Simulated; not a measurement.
# NbAl2N3: a trial structure relaxed, part 3 of 3

Where does this trial cell of NbAl2N3 go when cell and atoms are let free?

DFT PBE, scalar-relativistic, plane waves, PAW.

## Step 4: Final relaxation

The end of the coarse run is made exact in the group found at a tolerance of 0.06 Å and reduced to its primitive cell.

File input.yaml:

```yaml
crystal:
  lattice:
    - [2.9063866984, 0.0, 0.0]
    - [-1.4531933492, 2.5170047141, 0.0]
    - [0.0, 0.0, 7.5733065754]
  atoms:
    - { symbol: Al, position: [0.3333333333, 0.6666666667, 0.3444775515] }
    - { symbol: Al, position: [0.6666666667, 0.3333333333, 0.6555224485] }
    - { symbol: Nb, position: [0.0, 0.0, 0.0] }
    - { symbol: "N", position: [0.3333333333, 0.6666666667, 0.8043141667] }
    - { symbol: "N", position: [0.6666666667, 0.3333333333, 0.1956858333] }
    - { symbol: "N", position: [0.0, 0.0, 0.5] }
basis:
  ecutwfc: 420
kpoints:
  mp_grid: { grid: [12, 12, 6] }
hamiltonian:
  xc: pbe
scf:
  occupations: { method: gaussian, width: 0.1 }
output:
  forces: true
  stress: true
  eigenvalues: true
  write_density: true
  write_potential: true
  elf: true
  volumetric_format: npy
relax:
  adjacent_minimum: "off"
  f_tol: 0.01
  max_steps: 80
  cell: { stress_tol: 0.05 }
```

Run with:

```console
$ dft run input.yaml --threads 1 --pin off --max-ram 2048MiB --backend cpu --events-out ev --progress --plain --runs-dir out
```

The program printed:

```text
Warning: RAYON_NUM_THREADS=1 ignored (pool sized by the plan → 1); use --threads N
Engine: dft, aarch64-unknown-linux-gnu
Pseudopotentials: kind: paw
Pseudopotential: Al, paw, valence charge 3, recommended cutoff 420 eV (normal), Al.paw
Pseudopotential: Nb, paw, valence charge 13, recommended cutoff 420 eV (normal), Nb.paw
Pseudopotential: N, paw, valence charge 5, recommended cutoff 420 eV (normal), N.paw
Functional definition: PBE
  parameter kappa = 0.804
  parameter beta = 0.06672455060314922
  exchange = pbe_x(kappa = kappa, mu = beta*pi^2/3)
  correlation = pbe_c(beta = beta)
Crystal: 6 atoms, lattice volume = 55.402 Å³
Basis set: ecut = 420 eV, 1069 PW (Γ), exchange–correlation on 40×40×108 points (8 copies of the dense FFT grid, shifted against one another)
Bands: 23, of which v1, the nominal top of the filled ones, is band 17 counted from 1 (16 counted from 0)
Symmetry: 12 space group operations
Space group: P-3m1 (ITA 164), of the structure as read, at distance tolerance 3.8e-5 Å
k-points: 100 of 864
Non-local potential: Al, projectors of the file, l = 0: 2, l = 1: 2, l = 2: 1
Non-local potential: Nb, projectors of the file, l = 0: 3, l = 1: 2, l = 2: 2, l = 3: 1
Non-local potential: N, projectors of the file, l = 0: 2, l = 1: 2, l = 2: 1
PAW form: soft (Blöchl's): semilocal exchange-correlation on the pseudo side does not see the compensation charge
PAW one-centre angular grid: Al, 110 points (default); XC on 64 Gauss nodes
PAW one-centre angular grid: Nb, 590 points (default); XC on 64 Gauss nodes
PAW one-centre angular grid: N, 110 points (default); XC on 64 Gauss nodes
Initial density: superposition of atomic densities (neutral atoms: chi_scale 0, normalization atom), corrected by the library's trained network
Initial wavefunctions: pseudopotential atomic-orbital guess
Functional: x = pbe(κ = 0.804, μ = 0.2195149727645171), c = pbe(β = 0.06672455060314922)
SCF iter   1: F=—  HF=-6785.838720 eV  |F-HF|=—  |Δ(HF+E_count)|=         —  Δρ=7.84e-3  dr2=4.32e-2  ethr=1.77e-3  ⟨swp⟩=6.3  Hψ=12129  notcnv=0
preconditioner: auto → Kerker (q_TF=auto, 2.515 Å⁻¹)  [metal: Δε(μ)=0.049 eV  Ē_g=11.382 eV  σ=0.100 eV  W_gap=0.27  n_scr=12 (ndim 8)  ℏωp=25.4 eV  f_vac=0.000  D(μ)=0.87/eV (n_scr^D=4)]
SCF iter   2: F=—  HF=-6785.831473 eV  |F-HF|=—  |Δ(HF+E_count)|=   7.25e-3  Δρ=4.35e-3  dr2=1.12e-2  ethr=1.27e-4  ⟨swp⟩=1.0  Hψ=3100  notcnv=0
SCF iter   3: F=—  HF=-6785.829351 eV  |F-HF|=—  |Δ(HF+E_count)|=   2.12e-3  Δρ=1.32e-3  dr2=1.85e-3  ethr=3.28e-5  ⟨swp⟩=2.6  Hψ=3335  notcnv=0
SCF iter   4: F=—  HF=-6785.829055 eV  |F-HF|=—  |Δ(HF+E_count)|=   2.96e-4  Δρ=4.33e-4  dr2=3.18e-4  ethr=5.44e-6  ⟨swp⟩=1.2  Hψ=2328  notcnv=0
SCF iter   5: F=—  HF=-6785.828983 eV  |F-HF|=—  |Δ(HF+E_count)|=   7.21e-5  Δρ=2.13e-4  dr2=9.40e-5  ethr=9.35e-7  ⟨swp⟩=2.2  Hψ=2830  notcnv=0  defer=1
SCF iter   6: F=—  HF=-6785.828967 eV  |F-HF|=—  |Δ(HF+E_count)|=   1.58e-5  Δρ=1.14e-4  dr2=1.79e-5  ethr=2.76e-7  ⟨swp⟩=2.5  Hψ=3370  notcnv=0  defer=1
SCF iter   7: F=—  HF=-6785.828963 eV  |F-HF|=—  |Δ(HF+E_count)|=   4.52e-6  Δρ=4.07e-5  dr2=1.24e-6  ethr=5.28e-8  ⟨swp⟩=2.1  Hψ=3008  notcnv=0  defer=1
SCF iter   8: F=-6785.828962 eV  HF=-6785.828962 eV  |F-HF|=5.93e-8  |Δ(HF+E_count)|=   3.06e-7  Δρ=9.84e-6  dr2=8.47e-8  ethr=2.94e-10  ⟨swp⟩=10.6  Hψ=15710  notcnv=0
SCF 1 converged in 8 iterations: F = -6785.828962 eV  dr2 = 8.47e-8
relax step   1: F+E_penalty+E_count = -6785.82896216 eV  Δ(F+E_penalty+E_count) = +0.000e0 eV  max|allowed force component| = 6.958e-2 eV/Å  Δτ_max = 0.0000 Å  P = +0.166 GPa  Ω = 55.402 Å³  (8 SCF iters, dr2 threshold 1.00e-7 eV, accepted)
Crystal: 6 atoms, lattice volume = 55.447 Å³
Initial density: handed on by an earlier stage of this run
Initial wavefunctions: those handed on with the density
iter 1 solved again at ethr=7.50e-7 eV; its pass at ethr=3.10e-3 eV (dr2=2.55e-4 eV) is discarded
SCF iter   1: F=—  HF=-6785.829096 eV  |F-HF|=—  |Δ(HF+E_count)|=         —  Δρ=8.28e-4  dr2=3.36e-4  ethr=7.50e-7  ⟨swp⟩=2.8  Hψ=13088  notcnv=0
preconditioner: auto → Kerker (q_TF=auto, 2.515 Å⁻¹)  [metal: Δε(μ)=0.037 eV  Ē_g=11.294 eV  σ=0.100 eV  W_gap=0.21  n_scr=12 (ndim 8)  ℏωp=25.4 eV  f_vac=0.000  D(μ)=0.92/eV (n_scr^D=4)]
SCF iter   2: F=—  HF=-6785.829046 eV  |F-HF|=—  |Δ(HF+E_count)|=   5.03e-5  Δρ=3.89e-4  dr2=7.13e-5  ethr=7.50e-7  ⟨swp⟩=2.6  Hψ=3561  notcnv=0
SCF iter   3: F=—  HF=-6785.829035 eV  |F-HF|=—  |Δ(HF+E_count)|=   1.07e-5  Δρ=1.49e-4  dr2=1.99e-5  ethr=2.10e-7  ⟨swp⟩=1.2  Hψ=2413  notcnv=0
SCF iter   4: F=—  HF=-6785.829033 eV  |F-HF|=—  |Δ(HF+E_count)|=   2.61e-6  Δρ=3.92e-5  dr2=3.06e-6  ethr=5.86e-8  ⟨swp⟩=1.2  Hψ=2600  notcnv=0
SCF iter   5: F=—  HF=-6785.829032 eV  |F-HF|=—  |Δ(HF+E_count)|=   5.42e-7  Δρ=1.48e-5  dr2=6.57e-7  ethr=9.00e-9  ⟨swp⟩=2.2  Hψ=3262  notcnv=0
SCF iter   6: F=-6785.829032 eV  HF=-6785.829032 eV  |F-HF|=7.64e-8  |Δ(HF+E_count)|=   1.42e-7  Δρ=9.25e-6  dr2=9.61e-8  ethr=1.76e-9  ⟨swp⟩=8.5  Hψ=13053  notcnv=0
SCF 2 converged in 6 iterations: F = -6785.829032 eV  dr2 = 9.61e-8
relax step   2: F+E_penalty+E_count = -6785.82903188 eV  Δ(F+E_penalty+E_count) = -6.973e-5 eV  max|allowed force component| = 2.602e-2 eV/Å  Δτ_max = 0.0034 Å  P = -0.165 GPa  Ω = 55.447 Å³  energy of the carried Pulay correction = -1.372e-4 eV  (6 SCF iters, dr2 threshold 6.00e-7 eV, accepted)
Crystal: 6 atoms, lattice volume = 55.428 Å³
iter 1 solved again at ethr=1.41e-7 eV; its pass at ethr=3.10e-3 eV (dr2=4.80e-5 eV) is discarded
SCF iter   1: F=—  HF=-6785.829758 eV  |F-HF|=—  |Δ(HF+E_count)|=         —  Δρ=3.65e-4  dr2=6.60e-5  ethr=1.41e-7  ⟨swp⟩=2.9  Hψ=12711  notcnv=0
preconditioner: auto → Kerker (q_TF=auto, 2.515 Å⁻¹)  [metal: Δε(μ)=0.041 eV  Ē_g=11.305 eV  σ=0.100 eV  W_gap=0.23  n_scr=12 (ndim 8)  ℏωp=25.4 eV  f_vac=0.000  D(μ)=0.90/eV (n_scr^D=4)]
SCF iter   2: F=—  HF=-6785.829753 eV  |F-HF|=—  |Δ(HF+E_count)|=   4.61e-6  Δρ=1.79e-4  dr2=1.43e-5  ethr=1.41e-7  ⟨swp⟩=2.8  Hψ=3567  notcnv=0
SCF iter   3: F=—  HF=-6785.829750 eV  |F-HF|=—  |Δ(HF+E_count)|=   2.69e-6  Δρ=6.15e-5  dr2=2.94e-6  ethr=4.22e-8  ⟨swp⟩=2.1  Hψ=3748  notcnv=0
SCF iter   4: F=-6785.829750 eV  HF=-6785.829750 eV  |F-HF|=6.27e-8  |Δ(HF+E_count)|=   5.08e-7  Δρ=1.65e-5  dr2=1.47e-7  ethr=1.76e-9  ⟨swp⟩=6.5  Hψ=14490  notcnv=0
SCF 3 converged in 4 iterations: F = -6785.829750 eV  dr2 = 1.47e-7
relax step   3: F+E_penalty+E_count = -6785.82974985 eV  Δ(F+E_penalty+E_count) = -7.180e-4 eV  max|allowed force component| = 1.421e-2 eV/Å  Δτ_max = 0.0010 Å  P = -0.034 GPa  Ω = 55.428 Å³  energy of the carried Pulay correction = -7.936e-5 eV  (4 SCF iters, dr2 threshold 6.00e-7 eV, accepted)
Crystal: 6 atoms, lattice volume = 55.421 Å³
iter 1 solved again at ethr=4.65e-9 eV; its pass at ethr=3.10e-3 eV (dr2=1.58e-6 eV) is discarded
SCF iter   1: F=—  HF=-6785.829770 eV  |F-HF|=—  |Δ(HF+E_count)|=         —  Δρ=4.49e-5  dr2=1.65e-6  ethr=4.65e-9  ⟨swp⟩=2.0  Hψ=12288  notcnv=0
preconditioner: auto → Kerker (q_TF=auto, 2.515 Å⁻¹)  [metal: Δε(μ)=0.041 eV  Ē_g=11.306 eV  σ=0.100 eV  W_gap=0.23  n_scr=12 (ndim 8)  ℏωp=25.4 eV  f_vac=0.000  D(μ)=0.90/eV (n_scr^D=4)]
SCF iter   2: F=—  HF=-6785.829777 eV  |F-HF|=—  |Δ(HF+E_count)|=   7.37e-6  Δρ=2.40e-5  dr2=9.62e-7  ethr=4.65e-9  ⟨swp⟩=2.3  Hψ=3415  notcnv=0
SCF iter   3: F=—  HF=-6785.829777 eV  |F-HF|=—  |Δ(HF+E_count)|=   1.92e-7  Δρ=1.11e-5  dr2=3.58e-7  ethr=2.83e-9  ⟨swp⟩=1.0  Hψ=2300  notcnv=0
SCF iter   4: F=—  HF=-6785.829777 eV  |F-HF|=—  |Δ(HF+E_count)|=   1.15e-7  Δρ=3.69e-6  dr2=3.68e-8  ethr=1.05e-9  ⟨swp⟩=2.4  Hψ=3350  notcnv=0
SCF iter   5: F=-6785.829777 eV  HF=-6785.829777 eV  |F-HF|=3.36e-9  |Δ(HF+E_count)|=   7.98e-9  Δρ=2.58e-6  dr2=4.25e-9  ethr=3.71e-11  ⟨swp⟩=7.0  Hψ=11351  notcnv=0
SCF 4 converged in 5 iterations: F = -6785.829777 eV  dr2 = 4.25e-9
relax step   4: F+E_penalty+E_count = -6785.82977661 eV  Δ(F+E_penalty+E_count) = -2.676e-5 eV  max|allowed force component| = 8.127e-4 eV/Å  Δτ_max = 0.0004 Å  P = -0.005 GPa  Ω = 55.421 Å³  energy of the carried Pulay correction = -5.959e-5 eV  (5 SCF iters, dr2 threshold 1.26e-8 eV, accepted)
Initial wavefunctions: pseudopotential atomic-orbital guess (no wavefunctions were taken with the density)
iter 1 solved again at ethr=3.20e-8 eV; its pass at ethr=3.10e-3 eV (dr2=1.09e-5 eV) is discarded
SCF iter   1: F=—  HF=-6785.829851 eV  |F-HF|=—  |Δ(HF+E_count)|=         —  Δρ=1.60e-5  dr2=1.79e-8  ethr=3.20e-8  ⟨swp⟩=3.0  Hψ=18144  notcnv=0
SCF iter   2: F=—  HF=-6785.829859 eV  |F-HF|=—  |Δ(HF+E_count)|=   7.75e-6  Δρ=8.38e-6  dr2=4.10e-9  ethr=5.26e-11  ⟨swp⟩=2.0  Hψ=3960  notcnv=0
SCF iter   3: F=—  HF=-6785.829859 eV  |F-HF|=—  |Δ(HF+E_count)|=   4.18e-8  Δρ=2.24e-6  dr2=7.61e-10  ethr=1.20e-11  ⟨swp⟩=2.0  Hψ=3540  notcnv=0
SCF iter   4: F=—  HF=-6785.829859 eV  |F-HF|=—  |Δ(HF+E_count)|=   2.62e-9  Δρ=3.00e-7  dr2=1.66e-10  ethr=2.24e-12  ⟨swp⟩=2.4  Hψ=3665  notcnv=0
SCF iter   5: F=-6785.829859 eV  HF=-6785.829859 eV  |F-HF|=3.37e-11  |Δ(HF+E_count)|=  1.00e-11  Δρ=1.18e-7  dr2=3.92e-11  ethr=1.00e-12  ⟨swp⟩=6.5  Hψ=9706  notcnv=0
SCF 5 converged in 5 iterations: F = -6785.829859 eV  dr2 = 3.92e-11
relax step   5: F+E_penalty+E_count = -6785.82985858 eV  Δ(F+E_penalty+E_count) = -8.198e-5 eV  max|allowed force component| = 8.135e-4 eV/Å  Δτ_max = 0.0000 Å  P = -0.003 GPa  Ω = 55.421 Å³  stress off target by 7.43e-3 GPa  SCF on the basis re-selected at this cell (its energy is not comparable with the rows above)  (5 SCF iters)
basis re-selected at this cell: Δ(F+E_penalty+E_count) = -8.198e-5 eV, ΔP = +0.002 GPa vs the last step (what re-selecting the basis moved, of the pressure what is left beyond the Pulay correction that the steps carried, after the strain that the cell walked since its last selection, with what the two solves' SCF thresholds leave and, on support functions, any second-order correction that the steps lacked; it is no measure of the basis error at this ecutwfc). This SCF's stress stands 7.43e-3 GPa from its target on what of the cell is left free (relax.cell.stress_tol is 5.00e-2 GPa) and its largest allowed force component is 8.13e-4 eV/Å (relax.f_tol is 1.00e-2 eV/Å): within both
SCF converged after 5 iterations
Free energy (F): -6785.829859 eV
Harris-Foulkes:  -6785.829859 eV  (|F-HF|=3.37e-11)
Internal energy: -6785.825336 eV  (E = F + TS)
E sigma→0 (E₀):  -6785.827598 eV
Entropy (-TS):   -0.004522 eV (-0.754 meV/atom)
Fermi energy:    14.943088 eV
--- Per-component energies (eV) ---
  E_band       = 23.290767
  E_kinetic    = 851.126564
  E_local      = -1641.833191  (includes V_loc(G=0)·N_el)
  E_nonlocal   = 271.825155
  E_hartree    = 611.804772
  E_xc         = -442.667857
  E_vxc        = -510.190650  (∫ρ·V_xc dr)
  E_paw        = -4389.282800  (= ΣΔE_a)
  E_vpaw       = -171.246780  (= ΣTr[D̂ρ^β])
  E_aug_tail   = 0.000294  (compensation charges beyond the density's cutoff)
  E_ewald      = -2046.798272
  E_smearing   = -0.004522  (= −TS)
  E_closure    = 0.000000  (closes the sum)
  Σ components = -6785.829859   (vs F -6785.829859, Δ=0.00e0)
--- Forces (eV/Å), atoms counted from 1 ---
  atom   1  Al    -0.00000000     0.00000000    -0.00045793
  atom   2  Al     0.00000000    -0.00000000     0.00045793
  atom   3  Nb     0.00000000    -0.00000000     0.00000000
  atom   4  N     -0.00000000     0.00000000    -0.00081350
  atom   5  N      0.00000000    -0.00000000     0.00081350
  atom   6  N      0.00000000     0.00000000     0.00000000
  max |Σ_I F_I| component: 1.16e-18 eV/Å
--- Stress (GPa, compression-positive) ---
       -0.007430      -0.000000       0.000000
        0.000000      -0.007430      -0.000000
        0.000000      -0.000000       0.005769
  P = ⅓ Tr σ = -0.0030 GPa (-0.030 kbar)
--- Band table (eV; the first three rows and the last of 100) ---
  k-point 0: bands = ["-40.6379", "-16.8692", "-16.1199", "-16.1199", "-3.1788", "-1.2366", "-0.8194", "7.5706", "7.9670", "11.2992", "11.2992", "12.7117", "12.7117", "13.2018", "13.4954", "13.4954", "14.0165", "15.5425", "15.5425", "18.3393", "18.3393", "19.2871", "20.1125"]
  k-point 1: bands = ["-40.6379", "-16.8692", "-16.1199", "-16.1199", "-3.1316", "-1.5411", "-0.5306", "6.9923", "8.6965", "11.2909", "11.2909", "12.6610", "12.7636", "12.7636", "13.4392", "13.4392", "14.3519", "15.5532", "15.5532", "18.3485", "18.3485", "19.4150", "20.0260"]
  k-point 2: bands = ["-40.6379", "-16.8692", "-16.1199", "-16.1199", "-3.0134", "-1.9152", "-0.2089", "6.4862", "9.6798", "11.2752", "11.2752", "11.7321", "12.9039", "12.9039", "13.2911", "13.2911", "14.6932", "15.5739", "15.5739", "18.3672", "18.3672", "19.6880", "19.9445"]
  k-point 99: bands = ["-40.4262", "-17.0089", "-17.0089", "-16.5335", "0.1868", "0.1868", "0.3157", "7.4592", "7.4592", "7.7930", "8.2648", "8.2648", "10.0375", "10.6844", "10.6844", "11.6876", "15.8281", "15.8281", "17.7460", "18.9143", "18.9143", "22.9653", "23.1956"]
--- Relaxed structure (4 steps of the walk, 4 accepted, 1 SCFs on fresh bases) ---
  F+E_penalty+E_count = -6785.82985858 eV   max|allowed force component| = 8.135e-4 eV/Å   (the final SCF, on the basis selected at the relaxed cell)
  cell:  # Å, volume = 55.4212 Å³
    - [2.9036325361214983, 0.0, 2.8050757268984384e-19]
    - [-1.4518162680607491, 2.514619539536254, -1.4025378634492394e-19]
    - [7.309315879555044e-19, -1.17332486631434e-32, 7.590358693524817]
  atoms:
    - { symbol: Al, position: [0.33333333333333337, 0.6666666666666667, 0.3448846681383943] }
    - { symbol: Al, position: [0.6666666666666667, 0.33333333333333337, 0.6551153318616055] }
    - { symbol: Nb, position: [1.192652861491679e-35, -4.217719590839661e-36, -9.544066929384714e-21] }
    - { symbol: N, position: [0.33333333333333337, 0.6666666666666667, 0.8040006060353173] }
    - { symbol: N, position: [0.6666666666666667, 0.33333333333333337, 0.19599939396468238] }
    - { symbol: N, position: [0.0, -2.822883190719888e-36, 0.49999999999999994] }
```

Wall time 38 s (1 thread of Arm Neoverse V2, shared host); peak memory 0.4 GiB.

The steps of the relaxation:

```csv
step,E - E(step 1) (eV/cell),largest force component (eV/Å),pressure (GPa),volume (Å³)
1,0.0000,0.0696,0.17,55.40
2,-0.0001,0.0260,-0.16,55.45
3,-0.0008,0.0142,-0.03,55.43
4,-0.0008,0.0008,0.00,55.42
5,-0.0009,0.0008,0.00,55.42
```

Step 1 is the start. Step 5 repeats the geometry before it on a plane-wave basis chosen anew for that cell, so its energy need not be comparable with the rows above.

|  | before | after | change |
| --- | --- | --- | --- |
| a (Å) | 2.906 | 2.904 | -0.1 % |
| b (Å) | 2.906 | 2.904 | -0.1 % |
| c (Å) | 7.573 | 7.590 | +0.2 % |
| volume (Å³/atom) | 9.23 | 9.24 | 0.0 % |
| shortest distance (Å) | 2.021 | 2.022 | 0.0 % |
| space group (0.01 Å) | P-3m1 | P-3m1 | same |

Forces and stress were held to the start's 12 operations: a distortion of lower symmetry was not tested.

Density in a lattice plane of the grid's cell (edges 2.90 and 7.59 Å, at 0.333 of the third edge), which holds Al and N.

Values in e/Å³, 12 rows by 6 columns:
```
0.39 0.56 0.39 0.22 0.17 0.22
0.44 0.65 0.44 0.21 0.15 0.21
0.40 0.50 0.40 0.22 0.13 0.23
0.22 0.23 0.22 0.09 0.05 0.09
0.33 0.37 0.33 0.19 0.09 0.19
0.49 0.73 0.49 0.23 0.15 0.23
0.33 0.46 0.33 0.16 0.12 0.16
0.22 0.18 0.22 0.31 0.38 0.31
0.40 0.20 0.40 1.54 2.86 1.54
0.44 0.21 0.44 2.03 3.45 2.03
0.39 0.48 0.39 0.53 0.74 0.53
0.74 1.32 0.73 0.30 0.24 0.30
```
Columns run along the first of these edges and rows up along the second, over one cell in 6 and 12 even steps from the bottom left corner. Atoms in the plane (fractional): Al at (0.67, 0.66), N at (0.67, 0.20).

ELF in the same plane.

Ten even steps from ' ' (0.01) to '@' (0.81):
```
::----::::::----::::
::::::::::::::::::::
++####**==::....::--
##%%@@%%**--....::++
##%%%%##**--    ::++
========--        ::
::::::::..          
++++++++==..      --
##%%%%%%**--....::++
%%@@@@%%**--....::++
##@@@@%%++::    ..==
++%%%%**--..    ..::
::::::::::--====--::
==::..--**%%@@@@@@##
##--::**@@@@%%##@@@@
##--::**@@%%::..##@@
++::..==%%@@##**@@@@
::......==##@@@@%%++
::==++--..::==++--::
==****++::::----::::
```
Columns run along the first of these edges and rows up along the second, over one cell in 10 and 20 even steps from the bottom left corner. Atoms in the plane (fractional): Al at (0.67, 0.66), N at (0.67, 0.20).

Both are smooth fields of the valence electrons: close to the nuclei they are not physical.

Outside the cores ELF peaks at 0.85 on the N–Al line, 0.7 Å from N; 0.85 in the shell around N, 0.8 Å from N.

## Step 5: Changed: ecutwfc 44.1 Ry, occupations.method fermi_dirac, occupations.width 0.005

File input.yaml:

```yaml
crystal:
  lattice:
    - [2.9036325361, 0.0, 0.0]
    - [-1.4518162681, 2.5146195395, 0.0]
    - [0.0, 0.0, 7.5903586935]
  atoms:
    - { symbol: Al, position: [0.3333333333, 0.6666666667, 0.3448846681] }
    - { symbol: Al, position: [0.6666666667, 0.3333333333, 0.6551153319] }
    - { symbol: Nb, position: [0.0, 0.0, 0.0] }
    - { symbol: "N", position: [0.3333333333, 0.6666666667, 0.804000606] }
    - { symbol: "N", position: [0.6666666667, 0.3333333333, 0.195999394] }
    - { symbol: "N", position: [0.0, 0.0, 0.5] }
basis:
  ecutwfc: "44.1 Ry"
kpoints:
  mp_grid: { grid: [12, 12, 6] }
hamiltonian:
  xc: pbe
scf:
  occupations: { method: fermi_dirac, width: 0.005 }
output:
  forces: true
  eigenvalues: true
  stress: true
```

Run with:

```console
$ dft run input.yaml --threads 1 --pin off --max-ram 2048MiB --backend cpu --events-out ev --progress --plain --runs-dir out
```

The program printed, cut to the lines that bear on the results:

```text
Warning: RAYON_NUM_THREADS=1 ignored (pool sized by the plan → 1); use --threads N
[...]
[... 5 set-up lines as earlier in the session ...]
[...]
Crystal: 6 atoms, lattice volume = 55.421 Å³
[...]
  atom   3  Nb     0.00000000    -0.00000000     0.00000000
  atom   4  N     -0.00000000    -0.00000000     0.00231776
  atom   5  N      0.00000000     0.00000000    -0.00231776
  atom   6  N      0.00000000    -0.00000000     0.00000000
[...]
--- Stress (GPa, compression-positive) ---
        0.005462       0.000000      -0.000000
       -0.000000       0.005462       0.000000
       -0.000000       0.000000      -0.018031
  P = ⅓ Tr σ = -0.0024 GPa (-0.024 kbar)
--- Band table (eV; the first three rows and the last of 100) ---
[... band rows left out ...]
[...]
```

It took 11 s on 1 thread of Arm Neoverse V2, shared host; peak memory 0.45 GiB.

```tsv
run	ending	energy change	pressure (GPa)	gap (eV)	force (eV/Å)	cycles	time
step 4	converged	0	0.0	0.00	0.00	-	38 s
variant	converged	-2.3 meV/atom (σ→0)	0.0	0.00	0.00	8	11 s
```

Changing the cutoff and smearing moves the energy by -2.3 meV/atom (σ→0 values). More than one kind of setting changed, and this run alone doesn't tell their shares apart.

## Step 6: Outcome

The summary covers parts 1 to 3. Changes of volume or cell count from the first structure of part 1.

```
                                                              quantity                                                                       value
                                symmetry at the end (tolerance 0.05 Å)                                                 space group P-3m1 (No. 164)
                                                     conventional cell  a = 2.904 Å, b = 2.904 Å, c = 7.590 Å, α = 90.00°, β = 90.00°, γ = 120.00°
                                                                volume                                                                9.24 Å³/atom
energy over the elements (uncorrected; H, N, O, F and Cl as molecules)                                                               -1.08 eV/atom
                                                       gap on the mesh                                                                none (metal)
```

The space group P-3m1 (No. 164) is kept, and the volume per atom shrinks by 13.6 % from the first guess. It lies below the elements, which doesn't yet make it stable: competing phases were not computed in this session. No finished test with a distortion of lower symmetry is shown, so the end may be a saddle point. Other magnetic orders were not searched.
